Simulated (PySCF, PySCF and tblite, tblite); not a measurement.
# C₅H₁₃NSi: a path driven as ring inversion, and NMR exchange, part 2 of 3

PySCF and tblite. Atoms count from 0. Earlier steps stand in the parts before.

### 12 Shieldings, start: PBE0/pcSseg-1 in chloroform

Job settings and geometry (Å):

```
{"job": {"kind": "nmr", "xc": "PBE0", "basis": "pcSseg-1", "solvent": "chloroform", "pop": false}, "charge": 0, "multiplicity": 1}
C      1.661689    -0.826402     0.780876
N      1.088251    -0.419281    -0.481643
C      0.908381     1.010329    -0.611094
C     -0.121347     1.652105     0.334369
Si    -1.797180     0.770004     0.172154
C     -1.314655    -1.060636     0.002246
C     -0.063336    -1.198188    -0.881766
H      1.014155    -0.649645     1.651024
H      2.594223    -0.282339     0.931778
H      1.888376    -1.891670     0.733456
H      1.889510     1.473301    -0.457282
H      0.610744     1.203315    -1.646603
H      0.249462     1.594817     1.358893
H     -0.198688     2.711849     0.091874
H     -2.479281     1.219513    -1.049073
H     -2.644917     0.999113     1.347611
H     -2.117068    -1.649400    -0.441899
H     -1.112312    -1.501119     0.979727
H      0.252748    -2.246818    -0.913493
H     -0.313904    -0.898170    -1.904190
```

Standard output:

```text
coarse grid: 16176 points
cycle   1  E = -542.0350281578  dE =  6.536e-01  |g| = 4.259e-01  |ddm| = 3.864e+00
cycle   2  E = -542.0238356867  dE =  1.119e-02  |g| = 4.782e-01  |ddm| = 8.766e-01
cycle   3  E = -542.0830091308  dE = -5.917e-02  |g| = 5.238e-02  |ddm| = 4.935e-01
cycle   4  E = -542.0835621260  dE = -5.530e-04  |g| = 1.486e-02  |ddm| = 5.974e-02
cycle   5  E = -542.0836011895  dE = -3.906e-05  |g| = 7.099e-03  |ddm| = 1.939e-02
cycle   6  E = -542.0836118477  dE = -1.066e-05  |g| = 1.109e-03  |ddm| = 6.767e-03
cycle   7  E = -542.0836121103  dE = -2.626e-07  |g| = 3.513e-04  |ddm| = 1.385e-03
final grid: 148800 points
cycle   8  E = -542.1244136478  dE = -4.363e-05  |g| = 9.003e-03  |ddm| = 3.149e-02
cycle   9  E = -542.1244034379  dE =  1.021e-05  |g| = 1.103e-02  |ddm| = 1.902e-02
cycle  10  E = -542.1244347169  dE = -3.128e-05  |g| = 6.767e-04  |ddm| = 1.082e-02
cycle  11  E = -542.1244348023  dE = -8.543e-08  |g| = 2.409e-04  |ddm| = 7.290e-04
cycle  12  E = -542.1244348136  dE = -1.127e-08  |g| = 5.660e-05  |ddm| = 2.133e-04
cycle  13  E = -542.1244348141  dE = -5.653e-10  |g| = 2.059e-05  |ddm| = 6.855e-05
converged SCF energy = -542.1244348141

GIAO shielding tensors (ppm)
atom      isotropic    diamagn.    paramagn.     s11        s22        s33       span
  0 C      148.102     247.891     -99.789    122.993    136.448    184.867     61.874
  1 N      232.144     325.283     -93.140    189.959    252.238    254.234     64.275
  2 C      132.959     246.054    -113.095    114.261    117.503    167.112     52.850
  3 C      186.088     253.224     -67.136    177.050    187.507    193.707     16.656
  4 Si     402.037     879.744    -477.707    383.282    398.677    424.152     40.871
  5 C      186.103     253.208     -67.105    177.063    187.500    193.747     16.684
  6 C      132.987     246.055    -113.068    114.279    117.562    167.122     52.843
  7 H       28.685      31.775      -3.090     24.595     27.897     33.564      8.969
  8 H       29.339      30.302      -0.963     25.332     26.465     36.221     10.888
  9 H       29.339      30.298      -0.960     25.328     26.462     36.226     10.898
 10 H       28.376      30.992      -2.616     22.645     27.950     34.532     11.888
 11 H       28.557      31.417      -2.860     23.810     28.074     33.785      9.975
 12 H       30.417      31.818      -1.401     26.058     29.409     35.784      9.726
 13 H       31.482      30.174       1.309     26.935     28.140     39.371     12.435
 14 H       27.559      29.256      -1.697     24.330     25.495     32.853      8.523
 15 H       27.538      28.703      -1.166     24.351     24.822     33.441      9.090
 16 H       31.485      30.175       1.310     26.938     28.142     39.375     12.437
 17 H       30.414      31.816      -1.402     26.051     29.407     35.784      9.733
 18 H       28.377      30.994      -2.617     22.648     27.950     34.535     11.887
 19 H       28.557      31.417      -2.859     23.811     28.072     33.788      9.977
```

Run time: 29 s. Hardware: 1 thread of Arm Neoverse V1, shared host; peak memory 0.95 GiB.

This run: HOMO -5.84 eV, LUMO 1.18 eV; dipole 0.64 D.

### 13 Shieldings, saddle of leg 3: PBE0/pcSseg-1 in chloroform

Job settings and geometry (Å):

```
{"job": {"kind": "nmr", "xc": "PBE0", "basis": "pcSseg-1", "solvent": "chloroform", "pop": false}, "charge": 0, "multiplicity": 1}
C      2.112376    -1.109392    -0.143378
N      0.907042    -0.355914    -0.402997
C      0.821100     0.840979     0.410157
C     -0.210477     1.820871    -0.147911
Si    -1.940131     1.034677    -0.074318
C     -1.487651    -0.755322     0.368303
C     -0.279326    -1.217239    -0.446747
H      2.147737    -1.539856     0.871900
H      2.977433    -0.458478    -0.269791
H      2.188757    -1.920210    -0.867219
H      0.599452     0.622656     1.470513
H      1.810570     1.309332     0.380715
H     -0.156331     2.749349     0.420224
H      0.068200     2.058892    -1.174036
H     -2.628724     1.105128    -1.367243
H     -2.776214     1.624286     0.979694
H     -2.305366    -1.448745     0.172772
H     -1.263871    -0.837585     1.433290
H     -0.002456    -2.226734    -0.113771
H     -0.582119    -1.296693    -1.500155
```

Standard output:

```text
coarse grid: 16176 points
cycle   1  E = -542.0272867342  dE =  6.463e-01  |g| = 4.227e-01  |ddm| = 3.868e+00
cycle   2  E = -542.0149107669  dE =  1.238e-02  |g| = 4.801e-01  |ddm| = 8.781e-01
cycle   3  E = -542.0747224179  dE = -5.981e-02  |g| = 5.168e-02  |ddm| = 5.009e-01
cycle   4  E = -542.0752136227  dE = -4.912e-04  |g| = 2.196e-02  |ddm| = 5.969e-02
cycle   5  E = -542.0753116408  dE = -9.802e-05  |g| = 5.877e-03  |ddm| = 2.135e-02
cycle   6  E = -542.0753183917  dE = -6.751e-06  |g| = 1.540e-03  |ddm| = 5.933e-03
final grid: 148800 points
cycle   7  E = -542.1159700462  dE = -4.673e-05  |g| = 9.124e-03  |ddm| = 3.426e-02
cycle   8  E = -542.1159598716  dE =  1.017e-05  |g| = 1.111e-02  |ddm| = 1.781e-02
cycle   9  E = -542.1159915615  dE = -3.169e-05  |g| = 6.274e-04  |ddm| = 9.819e-03
cycle  10  E = -542.1159916397  dE = -7.822e-08  |g| = 2.151e-04  |ddm| = 6.687e-04
cycle  11  E = -542.1159916504  dE = -1.063e-08  |g| = 4.113e-05  |ddm| = 1.786e-04
cycle  12  E = -542.1159916507  dE = -3.442e-10  |g| = 1.005e-05  |ddm| = 4.505e-05
converged SCF energy = -542.1159916507

GIAO shielding tensors (ppm)
atom      isotropic    diamagn.    paramagn.     s11        s22        s33       span
  0 C      138.138     245.453    -107.315    104.810    125.250    184.354     79.544
  1 N      233.967     325.530     -91.563    186.403    247.532    267.966     81.563
  2 C      138.042     247.820    -109.779    117.486    128.682    167.957     50.471
  3 C      176.659     251.019     -74.361    160.097    174.092    195.787     35.689
  4 Si     399.990     879.765    -479.775    383.235    393.148    423.587     40.352
  5 C      182.744     252.029     -69.285    170.348    185.302    192.582     22.233
  6 C      135.531     245.212    -109.681    113.647    122.777    170.168     56.520
  7 H       29.356      29.898      -0.541     25.127     27.065     35.877     10.749
  8 H       29.359      29.815      -0.456     24.793     26.882     36.403     11.611
  9 H       29.153      29.652      -0.499     24.898     26.238     36.323     11.425
 10 H       29.036      32.754      -3.718     26.283     27.133     33.692      7.409
 11 H       29.056      32.154      -3.098     23.353     29.368     34.447     11.094
 12 H       30.654      29.688       0.966     25.427     27.904     38.630     13.203
 13 H       30.626      30.904      -0.279     26.312     28.364     37.201     10.889
 14 H       27.708      28.933      -1.225     24.421     25.148     33.555      9.134
 15 H       27.627      28.719      -1.092     24.412     24.913     33.557      9.144
 16 H       31.043      29.532       1.511     25.905     28.155     39.069     13.165
 17 H       30.405      31.680      -1.274     26.215     28.410     36.591     10.375
 18 H       28.830      31.586      -2.756     22.931     29.826     33.732     10.802
 19 H       28.336      31.362      -3.025     23.073     27.405     34.531     11.459
```

It took 28 s on 1 thread of Arm Neoverse V1, shared host; peak memory 0.92 GiB.

In short: HOMO -5.76 eV, LUMO 1.09 eV; dipole 1.06 D.

### 14 Shieldings, end: PBE0/pcSseg-1 in chloroform

Job settings and geometry (Å):

```
{"job": {"kind": "nmr", "xc": "PBE0", "basis": "pcSseg-1", "solvent": "chloroform", "pop": false}, "charge": 0, "multiplicity": 1}
C      2.054513    -1.161989    -0.325420
N      0.803669    -0.434583    -0.379428
C      0.915637     0.854208     0.283572
C     -0.186584     1.820582    -0.144194
Si    -1.891393     1.081998     0.240543
C     -1.653733    -0.716797    -0.313885
C     -0.291854    -1.234898     0.142341
H      2.362148    -1.412465     0.703110
H      2.839323    -0.561497    -0.784185
H      1.956530    -2.087653    -0.891709
H      0.898593     0.737303     1.384241
H      1.887590     1.279814     0.014788
H     -0.027223     2.776480     0.354784
H     -0.088492     1.998627    -1.215441
H     -2.964444     1.751420    -0.500056
H     -2.168325     1.146496     1.683921
H     -1.696880    -0.781646    -1.401391
H     -2.428216    -1.376806     0.076791
H     -0.262620    -1.275039     1.248128
H     -0.157669    -2.256963    -0.225549
```

Standard output:

```text
coarse grid: 16176 points
cycle   1  E = -542.0375307888  dE =  6.517e-01  |g| = 4.245e-01  |ddm| = 3.864e+00
cycle   2  E = -542.0241258924  dE =  1.340e-02  |g| = 4.849e-01  |ddm| = 8.870e-01
cycle   3  E = -542.0853842531  dE = -6.126e-02  |g| = 5.128e-02  |ddm| = 5.127e-01
cycle   4  E = -542.0858507199  dE = -4.665e-04  |g| = 2.401e-02  |ddm| = 6.170e-02
cycle   5  E = -542.0859689752  dE = -1.183e-04  |g| = 5.437e-03  |ddm| = 2.336e-02
cycle   6  E = -542.0859744565  dE = -5.481e-06  |g| = 1.761e-03  |ddm| = 5.776e-03
final grid: 148800 points
cycle   7  E = -542.1263826216  dE = -4.227e-05  |g| = 8.991e-03  |ddm| = 3.171e-02
cycle   8  E = -542.1263723933  dE =  1.023e-05  |g| = 1.099e-02  |ddm| = 1.809e-02
cycle   9  E = -542.1264036331  dE = -3.124e-05  |g| = 6.397e-04  |ddm| = 1.004e-02
cycle  10  E = -542.1264037135  dE = -8.038e-08  |g| = 2.202e-04  |ddm| = 6.870e-04
cycle  11  E = -542.1264037239  dE = -1.040e-08  |g| = 4.590e-05  |ddm| = 1.809e-04
cycle  12  E = -542.1264037242  dE = -3.231e-10  |g| = 2.115e-05  |ddm| = 6.192e-05
converged SCF energy = -542.1264037242

GIAO shielding tensors (ppm)
atom      isotropic    diamagn.    paramagn.     s11        s22        s33       span
  0 C      136.891     245.768    -108.877    104.056    120.942    185.675     81.619
  1 N      208.389     324.351    -115.962    191.800    208.992    224.375     32.574
  2 C      128.325     248.338    -120.013    103.977    113.451    167.547     63.570
  3 C      175.551     250.306     -74.754    155.922    181.955    188.777     32.856
  4 Si     401.477     879.618    -478.141    377.239    405.046    422.145     44.906
  5 C      175.572     250.314     -74.742    155.982    181.958    188.776     32.794
  6 C      128.341     248.339    -119.997    103.944    113.520    167.560     63.615
  7 H       29.521      29.534      -0.013     26.143     26.449     35.972      9.829
  8 H       29.209      30.015      -0.806     24.787     26.656     36.183     11.397
  9 H       29.203      30.013      -0.810     24.777     26.650     36.183     11.405
 10 H       29.569      32.260      -2.691     25.724     29.354     33.628      7.904
 11 H       28.617      32.218      -3.601     22.939     29.194     33.719     10.780
 12 H       30.894      29.501       1.392     26.098     27.886     38.697     12.599
 13 H       30.631      30.923      -0.292     26.741     28.366     36.785     10.044
 14 H       27.699      28.477      -0.778     24.691     24.721     33.685      8.993
 15 H       27.758      29.045      -1.287     24.888     25.269     33.115      8.227
 16 H       30.632      30.932      -0.300     26.739     28.370     36.787     10.048
 17 H       30.894      29.511       1.383     26.096     27.889     38.698     12.601
 18 H       29.572      32.268      -2.695     25.726     29.357     33.634      7.909
 19 H       28.619      32.228      -3.610     22.938     29.197     33.721     10.783
```

Run time: 27 s. Hardware: 1 thread of Arm Neoverse V1, shared host; peak memory 0.94 GiB.

This run: HOMO -6.18 eV, LUMO 1.31 eV; dipole 0.97 D.

### 15 Single-point energy, minimum 1: PBE0/pcSseg-1 in chloroform

Job settings and geometry (Å):

```
{"job": {"kind": "sp", "xc": "PBE0", "basis": "pcSseg-1", "solvent": "chloroform", "pop": false}, "charge": 0, "multiplicity": 1}
C      1.445330    -0.945652     0.926244
N      1.120260    -0.418819    -0.378825
C      1.091097     1.032425    -0.448198
C     -0.272575     1.732407    -0.257193
Si    -1.589215     0.663084     0.601881
C     -1.314044    -1.057491    -0.164799
C     -0.017829    -1.063635    -0.996432
H      0.744063    -0.650159     1.719893
H      2.442584    -0.602027     1.203891
H      1.463545    -2.033488     0.867287
H      1.796850     1.401002     0.298487
H      1.489912     1.307866    -1.433272
H     -0.116826     2.670502     0.273926
H     -0.666673     2.003538    -1.238694
H     -2.924466     1.188478     0.293646
H     -1.402929     0.638456     2.060259
H     -2.140450    -1.344160    -0.814517
H     -1.250435    -1.822323     0.609420
H      0.271560    -2.097907    -1.217032
H     -0.192988    -0.558814    -1.949528
```

Standard output:

```text
coarse grid: 16176 points
cycle   1  E = -542.0271773928  dE =  6.491e-01  |g| = 4.230e-01  |ddm| = 3.872e+00
cycle   2  E = -542.0166482258  dE =  1.053e-02  |g| = 4.727e-01  |ddm| = 8.709e-01
cycle   3  E = -542.0744117626  dE = -5.776e-02  |g| = 5.232e-02  |ddm| = 4.896e-01
cycle   4  E = -542.0749626717  dE = -5.509e-04  |g| = 1.521e-02  |ddm| = 5.973e-02
cycle   5  E = -542.0750052309  dE = -4.256e-05  |g| = 6.848e-03  |ddm| = 2.014e-02
cycle   6  E = -542.0750151316  dE = -9.901e-06  |g| = 1.180e-03  |ddm| = 6.648e-03
final grid: 148800 points
cycle   7  E = -542.1162665815  dE = -4.638e-05  |g| = 9.239e-03  |ddm| = 3.326e-02
cycle   8  E = -542.1162561361  dE =  1.045e-05  |g| = 1.126e-02  |ddm| = 1.827e-02
cycle   9  E = -542.1162886761  dE = -3.254e-05  |g| = 5.863e-04  |ddm| = 1.005e-02
cycle  10  E = -542.1162887436  dE = -6.756e-08  |g| = 1.810e-04  |ddm| = 6.628e-04
cycle  11  E = -542.1162887509  dE = -7.236e-09  |g| = 4.996e-05  |ddm| = 1.626e-04
cycle  12  E = -542.1162887514  dE = -5.721e-10  |g| = 5.369e-06  |ddm| = 5.631e-05
converged SCF energy = -542.1162887514
```

It took 14 s on 1 thread of Arm Neoverse V1, shared host; peak memory 0.72 GiB.

Key values: HOMO -5.78 eV, LUMO 1.05 eV; dipole 0.26 D.

**Single-point energy, saddle of leg 2: PBE0/pcSseg-1 in chloroform**

Job settings and geometry (Å):

```
{"job": {"kind": "sp", "xc": "PBE0", "basis": "pcSseg-1", "solvent": "chloroform", "pop": false}, "charge": 0, "multiplicity": 1}
C      1.687255    -1.120362     0.688583
N      1.081735    -0.394415    -0.403624
C      1.017892     1.044880    -0.140716
C     -0.320745     1.725453    -0.429005
Si    -1.724776     0.813451     0.471966
C     -1.344409    -0.992235     0.008253
C     -0.115396    -1.018402    -0.919280
H      1.126310    -1.046055     1.633867
H      2.691483    -0.729670     0.855874
H      1.771495    -2.171690     0.415801
H      1.261391     1.228295     0.913794
H      1.807002     1.519710    -0.742482
H     -0.239951     2.766030    -0.114510
H     -0.503803     1.741337    -1.503906
H     -3.034158     1.256343    -0.017120
H     -1.620193     1.025470     1.922393
H     -2.178174    -1.463964    -0.511370
H     -1.143727    -1.602189     0.889433
H      0.146452    -2.055230    -1.155204
H     -0.365681    -0.526757    -1.862746
```

Standard output:

```text
coarse grid: 16176 points
cycle   1  E = -542.0252693733  dE =  6.497e-01  |g| = 4.239e-01  |ddm| = 3.869e+00
cycle   2  E = -542.0138989433  dE =  1.137e-02  |g| = 4.773e-01  |ddm| = 8.772e-01
cycle   3  E = -542.0728990779  dE = -5.900e-02  |g| = 5.181e-02  |ddm| = 4.924e-01
cycle   4  E = -542.0734249632  dE = -5.259e-04  |g| = 1.739e-02  |ddm| = 5.846e-02
cycle   5  E = -542.0734833238  dE = -5.836e-05  |g| = 6.685e-03  |ddm| = 1.991e-02
cycle   6  E = -542.0734925948  dE = -9.271e-06  |g| = 1.262e-03  |ddm| = 6.394e-03
final grid: 148800 points
cycle   7  E = -542.1153128757  dE = -5.799e-05  |g| = 9.322e-03  |ddm| = 3.716e-02
cycle   8  E = -542.1153030823  dE =  9.793e-06  |g| = 1.122e-02  |ddm| = 1.804e-02
cycle   9  E = -542.1153353739  dE = -3.229e-05  |g| = 6.362e-04  |ddm| = 9.925e-03
cycle  10  E = -542.1153354543  dE = -8.037e-08  |g| = 2.229e-04  |ddm| = 7.151e-04
cycle  11  E = -542.1153354656  dE = -1.133e-08  |g| = 5.082e-05  |ddm| = 1.971e-04
cycle  12  E = -542.1153354662  dE = -5.754e-10  |g| = 6.345e-06  |ddm| = 5.518e-05
converged SCF energy = -542.1153354662
```

Wall time 14 s (1 thread of Arm Neoverse V1, shared host); peak memory 0.72 GiB.

In short: HOMO -5.68 eV, LUMO 1.05 eV; dipole 0.40 D.

(Continued in part 3 of 3.)
